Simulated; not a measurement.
# One shape, several levels: CTeS (Carbon sulfide Telluride)

Aim: a comparison of 6 runs (B2PLYP/STO-3G, BLYP/STO-3G, UB3LYP/STO-3G, revPBE/STO-3G, CCSDT/STO-3G, CCSD(T)/STO-3G) of CTeS (Carbon sulfide Telluride). 

Program for the calculation: unnamed code.

75 further runs of the same task are left out: 22 that didn't finish, 53 set aside as unsound or not needed.

## (1) The structure to begin with

CTeS: 3 atoms, total charge 0, spin state singlet. As SMILES, `S=C=[Te]`. The C2–S1 distance was set to 2.328 Å, away from the relaxed value.

Bond lengths: C2–Te3 1.904 Å. A long bond or contact: S1–C2 2.328 Å.

## (2) A single-point energy at B2PLYP/STO-3G (run 1)

input.yaml

```yaml
crystal:
  periodic: [false, false, false]
  atoms:
    - {symbol: S, position_ang: [1.908244, 0.998989, 1.157699]}
    - {symbol: C, position_ang: [0.092070, 0.046960, 0.055760]}
    - {symbol: Te, position_ang: [-1.394930, -0.728610, -0.846150]}
basis:
  gaussian:
    orbitals: STO-3G
hamiltonian:
  xc: {name: B2PLYP}
correlation:
  frozen_orbitals: {C: 1, S: 5, Te: 18}
accuracy: high
```

Run with:

```bash
$ dft run input.yaml --threads 1 --pin off --max-ram 2610MiB --events-out events.jsonl --progress --plain --runs-dir runs
```

The program printed:

```text
Warning: RAYON_NUM_THREADS=1 ignored (pool sized by the plan → 1); use --threads N
Functional definition: B2PLYP
  name "B2PLYP"
  parameter a = 0.53
  parameter c = 0.27
  exchange = (1 - a)*b88_x + a*exact_x
  correlation = (1 - c)*lyp_c + c*(mp2_os + mp2_ss)
581 factors; integrals over basis functions are off by at most 2.2e-8 eV
mean field evaluation 1: about -189920.8003 eV, gradient 3.8e1 eV
mean field evaluation 2: about -189920.7948 eV, gradient 3.8e1 eV
mean field evaluation 4: about -189920.4698 eV, gradient 2.9e1 eV
mean field evaluation 8: about -189926.5504 eV, gradient 3.6e0 eV
mean field evaluation 16: about -189926.6032 eV, gradient 1.2e-3 eV
mean field evaluation 32: about -189893.7575 eV, gradient 3.1e1 eV
mean field -189926.60321008 eV, -6979.6739310951 hartree, gradient 4.0e-8 eV, S^2 0.000000; 0 other end points of the search recorded, 0 dependent functions left out; unrestricted orbitals would lower it
24 core orbitals not correlated: weight in the atoms' cores, before any rotation towards them, 1.000 or more for the frozen orbitals, at most 0.000 for the correlated occupied ones
reference -189926.60322864 eV, -6979.6739317771 hartree; 13, 13 occupied and 4, 4 virtual orbitals, 581 factors
second order -7.37311803 eV of doubles, -0.00000000 eV of singles
Total energy: -189928.59397051 eV, -6979.7470901913 hartree
```

Run time: 3.3 s. Hardware: 1 thread of Arm Neoverse V1, shared host; peak memory 0.14 GiB.

## (3) A single-point energy at BLYP/STO-3G (run 2)

molecule.yaml

```yaml
basis:
  gaussian:
    orbitals: STO-3G
crystal:
  periodic: [false, false, false]
  atoms:
    - symbol: S
      position_ang: [1.908244, 0.998989, 1.157699]
    - symbol: C
      position_ang: [0.092070, 0.046960, 0.055760]
    - symbol: Te
      position_ang: [-1.394930, -0.728610, -0.846150]
hamiltonian:
  xc: {name: BLYP}
accuracy: high
```

Run with:

```bash
$ dft run molecule.yaml --threads 1 --pin off --max-ram 2610MiB --events-out events.jsonl --progress --plain --runs-dir runs
```

The program printed:

```text
Warning: RAYON_NUM_THREADS=1 ignored (pool sized by the plan → 1); use --threads N
Functional definition: BLYP
  name "BLYP"
  parameter beta = 0.0042
  parameter a = 0.04918
  parameter b = 0.132
  parameter c = 0.2533
  parameter d = 0.349
  exchange = b88_x(beta = beta)
  correlation = lyp_c(a = a, b = b, c = c, d = d)
581 factors; integrals over basis functions are off by at most 2.2e-8 eV
mean field evaluation 1: about -189942.1891 eV, gradient 1.6e1 eV
mean field evaluation 2: about -189833.1078 eV, gradient 9.4e1 eV
mean field evaluation 4: about -189934.5423 eV, gradient 4.0e1 eV
mean field evaluation 8: about -189943.3361 eV, gradient 1.5e-1 eV
mean field -189943.33641183 eV, -6980.2888649171 hartree, gradient 1.6e-8 eV, S^2 0.000000; 0 other end points of the search recorded, 0 dependent functions left out
reference -189943.33645114 eV, -6980.2888663619 hartree; 37, 37 occupied and 4, 4 virtual orbitals, 581 factors
Total energy: -189943.33645114 eV, -6980.2888663619 hartree
```

Run time: 2 s. Hardware: 1 thread of Arm Neoverse V1, shared host; peak memory 0.1 GiB.

Runs 3 to 5 aren't shown in full; the table further down has their settings and results.

## (4) A single-point energy at CCSD(T)/STO-3G (run 6)

Changes to input.yaml since step 2:

```diff
@@ -9,6 +9,9 @@
     orbitals: STO-3G
-hamiltonian:
-  xc: {name: B2PLYP}
+magnetization:
+  spin_polarized: false
 correlation:
+  method: ccsd_t
   frozen_orbitals: {C: 1, S: 5, Te: 18}
 accuracy: high
+scf:
+  omitted_lower_state_checks: [cluster_reference, increment]
```

Run with:

```bash
$ dft run input.yaml --threads 1 --pin off --max-ram 2610MiB --events-out events.jsonl --progress --plain --runs-dir runs
```

The program printed, cut to the lines that bear on the results:

```text
Warning: RAYON_NUM_THREADS=1 ignored (pool sized by the plan → 1); use --threads N
Functional definition: HF
  name "HF"
[...]
581 factors; integrals over basis functions are off by at most 2.2e-8 eV
[...]
mean field -189866.26085452 eV, -6977.4563904297 hartree, gradient 3.7e-8 eV, S^2 0.000000; 0 other end points of the search recorded, 0 dependent functions left out; unrestricted orbitals would lower it
24 core orbitals not correlated: weight in the atoms' cores, before any rotation towards them, 1.000 or more for the frozen orbitals, at most 0.000 for the correlated occupied ones
reference -189866.26085452 eV, -6977.4563904297 hartree; 13, 13 occupied and 4, 4 virtual orbitals, 581 factors
second order -4.04696265 eV of doubles, -0.00000000 eV of singles
cycle   1  -3.44419820 eV  change    6.0e-1 eV  update   2.3e-1
[...]
cycle  39  -4.71845407 eV  change  -8.8e-10 eV  update  3.1e-10
perturbative correction -0.44706557 eV, -0.0164293566 hartree
Total energy: -189871.42637416 eV, -6977.6462197751 hartree
Checks for a lower state left out: cluster_reference, increment
```

Run time: 0.99 s. Hardware: 1 thread of Arm Neoverse V1, shared host; peak memory 0.091 GiB.

## (5) Overview of the runs

```
run           level  frozen core orbitals   energy (Eh)  wall time
  1   B2PLYP/STO-3G                    24  -6979.747090      3.3 s
  2     BLYP/STO-3G                     –  -6980.288866        2 s
  3   UB3LYP/STO-3G                     –  -6980.443748       14 s
  4   revPBE/STO-3G                     –  -6980.038801      2.1 s
  5    CCSDT/STO-3G                    24  -6977.651170      2.3 s
  6  CCSD(T)/STO-3G                    24  -6977.646220     0.99 s
```

## (6) What came out

| quantity | value |
| --- | --- |
| run 6: total energy | -6977.64622 Eh |
| run 6: correlation energy (24 core orbitals frozen) | -189.8 mEh |
| run 6: (T) correction | -16.43 mEh |
| run 6: T1 diagnostic | 0.075 |

In words: Totals of different functionals can't be ranked against each other. In run 6 the T1 diagnostic is large, so a single reference may not serve. In runs 1, 5, 6 the log says that unrestricted orbitals would lower the reference, so the values rest on an unstable closed-shell determinant (other closed-shell runs at this shape may share the fault). In runs 1, 2, 3, 4, 5, 6 the basis is minimal, so the values are rough. In runs 1, 2, 3, 4, 5, 6 relativity is left out where basis or elements ask for it. Spin contamination of the reference: run 3 ⟨S²⟩ = 0.10. All runs together took 25 s, the longest 14 s.
